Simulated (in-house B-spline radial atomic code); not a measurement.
# U¹⁸⁺: excited configurations in jj coupling

How much energy does it take to promote electrons of U¹⁸⁺ to other shells? Each configuration is solved by itself and compared with the reference.

Program: in-house B-spline radial atomic code version 1. Level of theory: Dirac-Hartree-Fock, average of configuration, Fermi nucleus, basis-set limit. These are calculated values, not measurements, unless marked.

## 1. The atom as given

* element: uranium (Z = 92)
* charge: +18
* electrons: 74
* configuration: 1s2 2s2 2p6 3s2 3p6 3d10 4s2 4p6 4d10 4f14 5s2 5p6 5d-4 5d+2
* Hamiltonian: Dirac-Coulomb
* nucleus: Fermi, rms radius 5.857 fm

In configurations, a minus sign after the shell means j = l − 1/2 and a plus sign j = l + 1/2; the count of electrons follows.

The run's settings:

```ini
Z = 92
electrons = 74.0
configuration = 1s2 2s2 2p6 3s2 3p6 3d10 4s2 4p6 4d10 4f14 5s2 5p6 5d-4 5d+2
hamiltonian = dirac
method = hf
spin_polarised = False
nucleus = fermi
rms_radius = 5.8571
mass_number = 238
atomic_mass = 238.050786936
speed_of_light = 137.035999084
```

From the earlier run of the reference: total energy -27948.456303 hartree. Levels, eight at most:

| orbital | occupation | energy (eV) | <r> (bohr) |
| --- | --- | --- | --- |
| 4d5/2 | 6 | -1116.33 | 0.3601 |
| 4f5/2 | 6 | -766.35 | 0.3482 |
| 4f7/2 | 8 | -754.31 | 0.3531 |
| 5s1/2 | 2 | -676.02 | 0.6557 |
| 5p1/2 | 2 | -609.75 | 0.6771 |
| 5p3/2 | 4 | -542.98 | 0.7387 |
| 5d3/2 | 4 | -441.41 | 0.7949 |
| 5d5/2 | 2 | -430.52 | 0.8145 |

## 2. Configuration 1s2 2s2 2p6 3s2 3p6 3d10 4s2 4p6 4d10 4f14 5s2 5p6 5d-1 5d+4 7g-1

Changes to the settings of step 1:

```diff
@@ -2,3 +2,3 @@
 electrons = 74.0
-configuration = 1s2 2s2 2p6 3s2 3p6 3d10 4s2 4p6 4d10 4f14 5s2 5p6 5d-4 5d+2
+configuration = 1s2 2s2 2p6 3s2 3p6 3d10 4s2 4p6 4d10 4f14 5s2 5p6 5d-1 5d+4 7g-1
 hamiltonian = dirac
```

Results of the run (chosen fields of its result record, rounded):

```text
status: converged
iterations: 9
energy [hartree]: {"total": -27935.5120403, "kinetic": 34160.2752181, "nuclear": -71009.235223, "coulomb": 9363.58758304, "exact_exchange": -450.139618531}
breit [hartree]: {"gaunt": 41.94287, "retardation": -4.419302, "frequency_dependence": -1.004612}
qed [hartree]: {"self_energy": 33.87104, "uehling": -8.437961, "wichmann_kroll": 0.4495076}
total_with_corrections [hartree]: -27873.0737665
orbitals [hartree, bohr; first row names the columns]:
  - ["name", "occ", "eps", "<r>"]
  - ["1s1/2", 2.0, -4293.4944, 0.013658]
  - ["2s1/2", 2.0, -820.46245, 0.056525]
  - ["2p1/2", 2.0, -790.70893, 0.045829]
  - ["2p3/2", 4.0, -649.90626, 0.056015]
  - ["3s1/2", 2.0, -220.72581, 0.14699]
  - ["3p1/2", 2.0, -207.23603, 0.13822]
  - ["3p3/2", 4.0, -174.43247, 0.15645]
  - ["3d3/2", 4.0, -153.14836, 0.13514]
  - ["3d5/2", 6.0, -146.56361, 0.14052]
  - ["4s1/2", 2.0, -68.141501, 0.31921]
  - ["4p1/2", 2.0, -62.000413, 0.31773]
  - ["4p3/2", 4.0, -53.316406, 0.35217]
  - ["4d3/2", 4.0, -43.469628, 0.34931]
  - ["4d5/2", 6.0, -41.891881, 0.35964]
  - ["4f5/2", 6.0, -28.975067, 0.34731]
  - ["4f7/2", 8.0, -28.569658, 0.35256]
  - ["5s1/2", 2.0, -25.533742, 0.65267]
  - ["5p1/2", 2.0, -22.8366, 0.67196]
  - ["5p3/2", 4.0, -20.709102, 0.73401]
  - ["5d3/2", 1.0, -16.835667, 0.7868]
  - ["5d5/2", 4.0, -16.47404, 0.80596]
  - ["7g7/2", 1.0, -3.9829132, 3.0055]
sum_r [bohr^k]: {"-1": 771.9884, "1": 26.77947, "2": 23.26283}
energy_minus_base [hartree]: 12.9442623
energy_minus_base_with_corrections [hartree]: 12.924603
```

Run time: 1.4 s. Hardware: 1 thread, shared host.

energy_minus_base is the energy less that of the reference run.

## 3. 1s2 2s2 2p6 3s2 3p6 3d10 4s2 4p6 4d10 4f14 5s2 5p6 5d-4 5d+1 8p+1

The run's settings:

```ini
Z = 92
electrons = 74.0
configuration = 1s2 2s2 2p6 3s2 3p6 3d10 4s2 4p6 4d10 4f14 5s2 5p6 5d-4 5d+1 8p+1
hamiltonian = dirac
method = hf
spin_polarised = False
nucleus = fermi
rms_radius = 5.8571
mass_number = 238
atomic_mass = 238.050786936
speed_of_light = 137.035999084
```

From the record:

```text
status: converged
iterations: 9
energy [hartree]: {"total": -27937.3770682, "kinetic": 34164.4988726, "nuclear": -71018.3704889, "coulomb": 9367.65434927, "exact_exchange": -451.159801273}
breit [hartree]: {"gaunt": 41.96357, "retardation": -4.419909, "frequency_dependence": -1.004036}
qed [hartree]: {"self_energy": 33.86857, "uehling": -8.43786, "wichmann_kroll": 0.4495025}
total_with_corrections [hartree]: -27874.9204914
orbitals [hartree, bohr; first row names the columns]:
  - ["name", "occ", "eps", "<r>"]
  - ["1s1/2", 2.0, -4293.3949, 0.013658]
  - ["2s1/2", 2.0, -820.3831, 0.056526]
  - ["2p1/2", 2.0, -790.66004, 0.045831]
  - ["2p3/2", 4.0, -649.80431, 0.056015]
  - ["3s1/2", 2.0, -220.67265, 0.147]
  - ["3p1/2", 2.0, -207.19149, 0.13823]
  - ["3p3/2", 4.0, -174.37463, 0.15645]
  - ["3d3/2", 4.0, -153.13584, 0.13511]
  - ["3d5/2", 6.0, -146.48237, 0.14055]
  - ["4s1/2", 2.0, -68.103021, 0.31924]
  - ["4p1/2", 2.0, -62.001501, 0.3176]
  - ["4p3/2", 4.0, -53.267145, 0.35226]
  - ["4d3/2", 4.0, -43.50735, 0.34865]
  - ["4d5/2", 6.0, -41.808306, 0.35989]
  - ["4f5/2", 6.0, -28.964274, 0.34772]
  - ["4f7/2", 8.0, -28.514533, 0.35246]
  - ["5s1/2", 2.0, -25.523145, 0.65279]
  - ["5p1/2", 2.0, -23.099224, 0.67379]
  - ["5p3/2", 4.0, -20.557249, 0.73402]
  - ["5d3/2", 4.0, -16.859009, 0.78761]
  - ["5d5/2", 1.0, -16.443007, 0.80667]
  - ["8p3/2", 1.0, -4.7133699, 2.9994]
sum_r [bohr^k]: {"-1": 772.0877, "1": 26.72459, "2": 22.82001}
energy_minus_base [hartree]: 11.0792344
energy_minus_base_with_corrections [hartree]: 11.0778781
```

It took 1.3 s on 1 thread, shared host.

## 4. Run with 1s2 2s2 2p6 3s2 3p6 3d10 4s2 4p6 4d10 4f14 5s2 5p-2 5p+3 5d-1 5d+5 6g+1

The run's settings:

```ini
Z = 92
electrons = 74.0
configuration = 1s2 2s2 2p6 3s2 3p6 3d10 4s2 4p6 4d10 4f14 5s2 5p-2 5p+3 5d-1 5d+5 6g+1
hamiltonian = dirac
method = hf
spin_polarised = False
nucleus = fermi
rms_radius = 5.8571
mass_number = 238
atomic_mass = 238.050786936
speed_of_light = 137.035999084
```

From the record:

```text
status: converged
iterations: 9
energy [hartree]: {"total": -27932.7532765, "kinetic": 34156.4201167, "nuclear": -71009.006613, "coulomb": 9369.24413881, "exact_exchange": -449.410918952}
breit [hartree]: {"gaunt": 41.92325, "retardation": -4.41592, "frequency_dependence": -1.001702}
qed [hartree]: {"self_energy": 33.8671, "uehling": -8.438026, "wichmann_kroll": 0.4495073}
total_with_corrections [hartree]: -27870.3323378
orbitals [hartree, bohr; first row names the columns]:
  - ["name", "occ", "eps", "<r>"]
  - ["1s1/2", 2.0, -4293.4812, 0.013658]
  - ["2s1/2", 2.0, -820.39839, 0.056524]
  - ["2p1/2", 2.0, -790.65383, 0.045828]
  - ["2p3/2", 4.0, -649.84123, 0.056015]
  - ["3s1/2", 2.0, -220.64487, 0.14699]
  - ["3p1/2", 2.0, -207.15938, 0.13822]
  - ["3p3/2", 4.0, -174.34701, 0.15647]
  - ["3d3/2", 4.0, -153.06891, 0.13514]
  - ["3d5/2", 6.0, -146.49013, 0.14051]
  - ["4s1/2", 2.0, -68.049676, 0.31924]
  - ["4p1/2", 2.0, -61.915003, 0.31771]
  - ["4p3/2", 4.0, -53.217703, 0.35257]
  - ["4d3/2", 4.0, -43.382804, 0.34923]
  - ["4d5/2", 6.0, -41.817826, 0.35949]
  - ["4f5/2", 6.0, -28.88834, 0.34714]
  - ["4f7/2", 8.0, -28.492048, 0.35251]
  - ["5s1/2", 2.0, -25.350232, 0.65221]
  - ["5p1/2", 2.0, -22.700357, 0.67156]
  - ["5p3/2", 3.0, -20.651871, 0.73336]
  - ["5d3/2", 1.0, -16.703308, 0.78664]
  - ["5d5/2", 5.0, -16.307591, 0.80648]
  - ["6g9/2", 1.0, -5.4725113, 2.0234]
sum_r [bohr^k]: {"-1": 771.9859, "1": 25.86694, "2": 17.73822}
energy_minus_base [hartree]: 15.7030262
energy_minus_base_with_corrections [hartree]: 15.6660317
```

It took 1.4 s on 1 thread, shared host.

## 5. Run with 1s2 2s2 2p6 3s2 3p6 3d10 4s2 4p6 4d10 4f14 5s2 5p-2 5p+3 5d-1 5d+5 8g+1

The run's settings:

```ini
Z = 92
electrons = 74.0
configuration = 1s2 2s2 2p6 3s2 3p6 3d10 4s2 4p6 4d10 4f14 5s2 5p-2 5p+3 5d-1 5d+5 8g+1
hamiltonian = dirac
method = hf
spin_polarised = False
nucleus = fermi
rms_radius = 5.8571
mass_number = 238
atomic_mass = 238.050786936
speed_of_light = 137.035999084
```

From the record:

```text
status: converged
iterations: 9
energy [hartree]: {"total": -27930.3151956, "kinetic": 34154.0443062, "nuclear": -70984.3593887, "coulomb": 9349.35134636, "exact_exchange": -449.351459468}
breit [hartree]: {"gaunt": 41.92404, "retardation": -4.416005, "frequency_dependence": -1.00172}
qed [hartree]: {"self_energy": 33.86723, "uehling": -8.43805, "wichmann_kroll": 0.4495085}
total_with_corrections [hartree]: -27867.8934619
orbitals [hartree, bohr; first row names the columns]:
  - ["name", "occ", "eps", "<r>"]
  - ["1s1/2", 2.0, -4293.7497, 0.013658]
  - ["2s1/2", 2.0, -820.66839, 0.056524]
  - ["2p1/2", 2.0, -790.9234, 0.045828]
  - ["2p3/2", 4.0, -650.11129, 0.056015]
  - ["3s1/2", 2.0, -220.91802, 0.14699]
  - ["3p1/2", 2.0, -207.4322, 0.13822]
  - ["3p3/2", 4.0, -174.62048, 0.15647]
  - ["3d3/2", 4.0, -153.34153, 0.13514]
  - ["3d5/2", 6.0, -146.76314, 0.14051]
  - ["4s1/2", 2.0, -68.326908, 0.31924]
  - ["4p1/2", 2.0, -62.192224, 0.31771]
  - ["4p3/2", 4.0, -53.494722, 0.35257]
  - ["4d3/2", 4.0, -43.659989, 0.34922]
  - ["4d5/2", 6.0, -42.094196, 0.35948]
  - ["4f5/2", 6.0, -29.165118, 0.34712]
  - ["4f7/2", 8.0, -28.767005, 0.35244]
  - ["5s1/2", 2.0, -25.618046, 0.65184]
  - ["5p1/2", 2.0, -22.967433, 0.6711]
  - ["5p3/2", 3.0, -20.912763, 0.73269]
  - ["5d3/2", 1.0, -16.961993, 0.78553]
  - ["5d5/2", 5.0, -16.561263, 0.80533]
  - ["8g9/2", 1.0, -3.033338, 4.1375]
sum_r [bohr^k]: {"-1": 771.718, "1": 27.96981, "2": 32.51372}
energy_minus_base [hartree]: 18.1411071
energy_minus_base_with_corrections [hartree]: 18.1049076
```

Wall time 1.4 s (1 thread, shared host).

## 6. All configurations in order

| net move | configuration | energy above the reference (eV) | with Breit, QED, recoil (eV) | largest <r> (bohr) |
| --- | --- | --- | --- | --- |
| 5d5/2 → 8p3/2 | 1s2 2s2 2p6 3s2 3p6 3d10 4s2 4p6 4d10 4f14 5s2 5p6 5d-4 5d+1 8p+1 | 301.48 | 301.44 | 3.00 |
| 3×5d3/2 → 2×5d5/2, 7g7/2 | 1s2 2s2 2p6 3s2 3p6 3d10 4s2 4p6 4d10 4f14 5s2 5p6 5d-1 5d+4 7g-1 | 352.23 | 351.70 | 3.01 |
| 3×5d3/2, 5p3/2 → 3×5d5/2, 6g9/2 | 1s2 2s2 2p6 3s2 3p6 3d10 4s2 4p6 4d10 4f14 5s2 5p-2 5p+3 5d-1 5d+5 6g+1 | 427.30 | 426.29 | 2.02 |
| 3×5d3/2, 5p3/2 → 3×5d5/2, 8g9/2 | 1s2 2s2 2p6 3s2 3p6 3d10 4s2 4p6 4d10 4f14 5s2 5p-2 5p+3 5d-1 5d+5 8g+1 | 493.64 | 492.66 | 4.14 |

**Reading.** The energies run from 301.48 eV (5d5/2 → 8p3/2) to 493.64 eV (3×5d3/2, 5p3/2 → 3×5d5/2, 8g9/2). Koopmans' estimate of the ionisation threshold is 430.52 eV; 1 configuration exceeds it by over 2 % and could autoionise. These are averages over configurations, without correlation, not spectroscopic levels.
